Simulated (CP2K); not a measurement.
# PBE/TZV2P-MOLOPT-PBE-GTH (core potential) run of C2H7NSi (SMILES C=NC[SiH3])

Aim: the energy change on altering one bond length of C2H7NSi at PBE/TZV2P-MOLOPT-PBE-GTH (core potential), from 2 runs. 

The calculation is run with CP2K 2026.2.

1 further run of the same task is left out (set aside as unsound or not needed). Runs told in other sessions of the task aren't counted.

## (1) The molecule

C2H7NSi has 11 atoms, charge 0, and is taken as a singlet. SMILES: `C=NC[SiH3]`. Geometry: relaxed at PBE0-D4/def2-TZVP. This is one conformer, not always the lowest.

Bond lengths: C1–N2 1.259 Å, N2–C3 1.436 Å, C3–Si4 1.892 Å, C1–H5 1.089 Å, C1–H6 1.099 Å, C3–H7 1.095 Å, C3–H8 1.102 Å, Si4–H9 1.487 Å, Si4–H10 1.484 Å, Si4–H11 1.488 Å. Some angles: C1–N2–C3 118.6°, N2–C3–Si4 109.5°, N2–C1–H5 119.2°, N2–C1–H6 123.3°, N2–C3–H7 109.0°, N2–C3–H8 113.6°, Si4–C3–H7 106.9°, Si4–C3–H8 109.5°, C3–Si4–H9 109.5°, C3–Si4–H10 110.5°.

## (2) A single-point energy at PBE/TZV2P-MOLOPT-PBE-GTH (core potential)

The input, calc.inp:

```
&GLOBAL
 PROJECT_NAME calc
 RUN_TYPE ENERGY
 PRINT_LEVEL MEDIUM
&END

&FORCE_EVAL
 METHOD Quickstep
 &DFT
  BASIS_SET_FILE_NAME BASIS_MOLOPT_UZH
  POTENTIAL_FILE_NAME POTENTIAL_UZH
  # Quickstep
  &QS
   METHOD GPW
   EPS_DEFAULT 1.0E-10
  &END
  # plane-wave cutoff in Ry
  &MGRID
   CUTOFF 400
   REL_CUTOFF 50
   NGRIDS 4
  &END
  &POISSON
   PERIODIC NONE
   POISSON_SOLVER MULTIPOLE
  &END
  &SCF
   SCF_GUESS ATOMIC
   EPS_SCF 1.0E-06
   MAX_SCF 80
   ADDED_MOS 5
   &DIAGONALIZATION
    ALGORITHM STANDARD
   &END
   &MIXING
    METHOD PULAY_MIXING
    ALPHA 0.2
    NBUFFER 8
   &END
  &END
  &XC
   &XC_FUNCTIONAL PBE
   &END
  &END
  # extra output
  &PRINT
   &MOMENTS
    PERIODIC F
    REFERENCE COM
    MAX_MOMENT 1
   &END
   &MO ON
    ENERGIES T
    OCCUPATION_NUMBERS T
    NDIGITS 6
    &EACH
     QS_SCF 0
    &END
    ADD_LAST NUMERIC
   &END
   &HIRSHFELD OFF
   &END
  &END
 &END
 &SUBSYS
  &CELL
   ABC 9.9 12.2 10.3
   PERIODIC NONE
  &END
  &COORD
   UNIT bohr
   C     -1.2082909     3.5324650     0.6876713
   N     -1.8870805     1.3475637     0.0340151
   C     -0.5650281    -0.7880158     1.0631599
   Si     1.3347136    -2.3761416    -1.5168832
   H     -2.1654372     5.1655664    -0.1194307
   H      0.3153953     3.8909461     2.0533764
   H     -1.9462289    -2.1758307     1.7345796
   H      0.6901280    -0.3055687     2.6541203
   H      3.2684703    -0.5882717    -2.4942495
   H     -0.3397728    -3.1804091    -3.6178807
   H      2.6265303    -4.6300180    -0.4391724
  &END
  &TOPOLOGY
   &CENTER_COORDINATES
   &END
  &END
  &KIND C
   BASIS_SET TZV2P-MOLOPT-PBE-GTH-q4
   POTENTIAL GTH-PBE-q4
  &END
  &KIND N
   BASIS_SET TZV2P-MOLOPT-PBE-GTH-q5
   POTENTIAL GTH-PBE-q5
  &END
  &KIND Si
   BASIS_SET TZV2P-MOLOPT-PBE-GTH-q4
   POTENTIAL GTH-PBE-q4
  &END
  &KIND H
   BASIS_SET TZV2P-MOLOPT-PBE-GTH-q1
   POTENTIAL GTH-PBE-q1
  &END
 &END
&END
```

The run is started by

```
$ OMP_NUM_THREADS=1 cp2k.psmp calc.inp > calc.out
```

The program printed:

```text
CP2K| version string:                                       CP2K version 2026.2
[...]
 GLOBAL| Method name                                                        CP2K
[...]
 GLOBAL| Run type                                                         ENERGY
[...]
 DFT| Spin restricted Kohn-Sham (RKS) calculation                            RKS
 DFT| Multiplicity                                                             1
[...]
 DFT| Charge                                                                   0
[...]
 FUNCTIONAL| PBE:
 QS| Method:                                                                 GPW
[...]
 QS| Density cutoff [a.u.]:                                                200.0
[...]
 QS| Relative density cutoff [a.u.]:                                        25.0
[...]
                             - Atoms:                                         11
[...]
                             - Spherical basis functions:                    214
[...]
 Number of electrons:                                                         24
[...]
     1 NoMix/Diag. 0.20E+00    1.8     0.68185883       -28.7979733919 -2.88E+01
[...]
    21 Pulay/Diag. 0.20E+00    1.8     0.00000074       -29.3537970559 -9.84E-08
  *** SCF run converged in    21 steps ***
[...]
  Overlap energy of the core charge distribution:               0.00000172895257
  Self energy of the core charge distribution:                -71.61346399024859
  Core Hamiltonian energy:                                     21.30238866191117
  Hartree energy:                                              30.63151305379889
  Exchange-correlation energy:                                 -9.67423651028907
  Total energy:                                               -29.35379705587503
[...]
                     Mulliken Population Analysis
 #  Atom  Element  Kind  Atomic population                           Net charge
       1     C        1          3.671201                              0.328799
       2     N        2          5.542339                             -0.542339
       3     C        1          3.714292                              0.285708
       4     Si       3          3.644702                              0.355298
       5     H        4          0.991585                              0.008415
       6     H        4          1.062979                             -0.062979
       7     H        4          1.012563                             -0.012563
       8     H        4          1.072446                             -0.072446
       9     H        4          1.096988                             -0.096988
      10     H        4          1.087983                             -0.087983
      11     H        4          1.102923                             -0.102923
 # Total charge                             24.000000                 -0.000000
[...]
  Dipole moment [Debye]
    X=  0.7395102E+00 Y=  0.4100151E+00 Z=  0.1207126E+01  Total=      1.4738182
 ENERGY| Total FORCE_EVAL ( QS ) energy [hartree]            -29.353797055875035
[...]
```

It took 42 s on 1 thread of Arm Neoverse V1, shared host; peak memory 1.5 GiB.

## (3) The distorted shape, same level

The input, run.inp:

```
&GLOBAL
 PROJECT_NAME run
 RUN_TYPE ENERGY
 PRINT_LEVEL MEDIUM
&END GLOBAL

&FORCE_EVAL
 METHOD QUICKSTEP
 &DFT
  BASIS_SET_FILE_NAME BASIS_MOLOPT_UZH
  POTENTIAL_FILE_NAME POTENTIAL_UZH
  &QS
   METHOD GPW
   EPS_DEFAULT 1.0E-10
  &END QS
  &MGRID
   CUTOFF 400
   REL_CUTOFF 50
   NGRIDS 4
  &END MGRID
  ! isolated system
  &POISSON
   PERIODIC NONE
   POISSON_SOLVER MULTIPOLE
  &END POISSON
  ! SCF settings
  &SCF
   SCF_GUESS ATOMIC
   EPS_SCF 1.0E-06
   MAX_SCF 100
   ADDED_MOS 3
   &DIAGONALIZATION
    ALGORITHM STANDARD
   &END DIAGONALIZATION
   &MIXING
    METHOD BROYDEN_MIXING
    ALPHA 0.3
    NBUFFER 8
   &END MIXING
  &END SCF
  ! exchange and correlation
  &XC
   &XC_FUNCTIONAL PBE
   &END XC_FUNCTIONAL
  &END XC
  &PRINT
   &MOMENTS
    PERIODIC F
    REFERENCE COM
    MAX_MOMENT 1
   &END MOMENTS
   &MO ON
    ENERGIES T
    OCCUPATION_NUMBERS T
    NDIGITS 6
    &EACH
     QS_SCF 0
    &END EACH
    ADD_LAST NUMERIC
   &END MO
   &HIRSHFELD OFF
   &END HIRSHFELD
  &END PRINT
 &END DFT
 &SUBSYS
  &CELL
   ABC 9.9 12.2 10.5
   PERIODIC NONE
  &END CELL
  &COORD
   C     -0.506460     1.933152     0.530701
   N     -0.865660     0.776952     0.184801
   C     -0.166060    -0.353148     0.729401
   Si     0.839240    -1.193548    -0.635899
   H     -1.012960     2.797352     0.103601
   H      0.299840     2.122852     1.253401
   H     -0.896960    -1.087548     1.084701
   H      0.498140    -0.097848     1.571301
   H      1.862540    -0.247448    -1.153099
   H     -0.179800    -1.683000    -1.914500
   H      1.522840    -2.386248    -0.065599
  &END COORD
  &TOPOLOGY
   &CENTER_COORDINATES
   &END CENTER_COORDINATES
  &END TOPOLOGY
  &KIND C
   BASIS_SET TZV2P-MOLOPT-PBE-GTH-q4
   POTENTIAL GTH-PBE-q4
  &END KIND
  &KIND N
   BASIS_SET TZV2P-MOLOPT-PBE-GTH-q5
   POTENTIAL GTH-PBE-q5
  &END KIND
  &KIND Si
   BASIS_SET TZV2P-MOLOPT-PBE-GTH-q4
   POTENTIAL GTH-PBE-q4
  &END KIND
  &KIND H
   BASIS_SET TZV2P-MOLOPT-PBE-GTH-q1
   POTENTIAL GTH-PBE-q1
  &END KIND
 &END SUBSYS
&END FORCE_EVAL
```

The run is started by

```
$ OMP_NUM_THREADS=1 cp2k.psmp -i run.inp > run.out 2>&1
```

The program printed, cut to the lines that bear on the results:

```text
CP2K| version string:                                       CP2K version 2026.2
[...]
 GLOBAL| Method name                                                        CP2K
[...]
 GLOBAL| Run type                                                         ENERGY
[...]
 DFT| Spin restricted Kohn-Sham (RKS) calculation                            RKS
 DFT| Multiplicity                                                             1
[...]
 DFT| Charge                                                                   0
[...]
 FUNCTIONAL| PBE:
 QS| Method:                                                                 GPW
[...]
 QS| Density cutoff [a.u.]:                                                200.0
[...]
 QS| Relative density cutoff [a.u.]:                                        25.0
[...]
                             - Atoms:                                         11
[...]
                             - Spherical basis functions:                    214
[...]
 Number of electrons:                                                         24
[...]
     1 NoMix/Diag. 0.30E+00    1.7     0.67928106       -28.7835853797 -2.88E+01
[...]
    25 Broy./Diag. 0.30E+00    1.8     0.00000036       -29.3426844286 -9.44E-07
  *** SCF run converged in    25 steps ***
[...]
  Overlap energy of the core charge distribution:               0.00000171950801
  Self energy of the core charge distribution:                -71.61346399024859
  Core Hamiltonian energy:                                     21.19306380869657
  Hartree energy:                                              30.70931491724816
  Exchange-correlation energy:                                 -9.63160088377324
  Total energy:                                               -29.34268442856910
[...]
                     Mulliken Population Analysis
 #  Atom  Element  Kind  Atomic population                           Net charge
       1     C        1          3.669833                              0.330167
       2     N        2          5.539211                             -0.539211
       3     C        1          3.714767                              0.285233
       4     Si       3          3.640037                              0.359963
[...]
  Dipole moment [Debye]
    X=  0.8804471E+00 Y=  0.5425542E+00 Z=  0.1452126E+01  Total=      1.7827568
 ENERGY| Total FORCE_EVAL ( QS ) energy [hartree]            -29.342684428569100
[...]
```

Wall time 51 s (1 thread of Arm Neoverse V1, shared host); peak memory 1.6 GiB.

## (4) Summary of results

At PBE/TZV2P-MOLOPT-PBE-GTH (core potential):

| quantity | value |
| --- | --- |
| first shape: total energy | -29.35380 Eh |
| first shape: dipole moment | 1.47 D |
| first shape: HOMO energy | -5.97 eV |
| first shape: LUMO energy | -1.56 eV |
| first shape: HOMO–LUMO gap | 4.41 eV |
| distorted shape: total energy | -29.34268 Eh |
| distorted shape: dipole moment | 1.78 D |
| distorted shape: HOMO energy | -6.00 eV |
| distorted shape: LUMO energy | -1.59 eV |
| distorted shape: HOMO–LUMO gap | 4.41 eV |
| energy change with the Si4–H10 bond stretched from 1.484 to 1.707 Å | 0.302 eV |

What this shows: With the Si4–H10 bond stretched from 1.484 to 1.707 Å the energy rises by 0.30 eV (7.0 kcal/mol). The first shape isn't relaxed at this level, so the change isn't measured from a minimum.
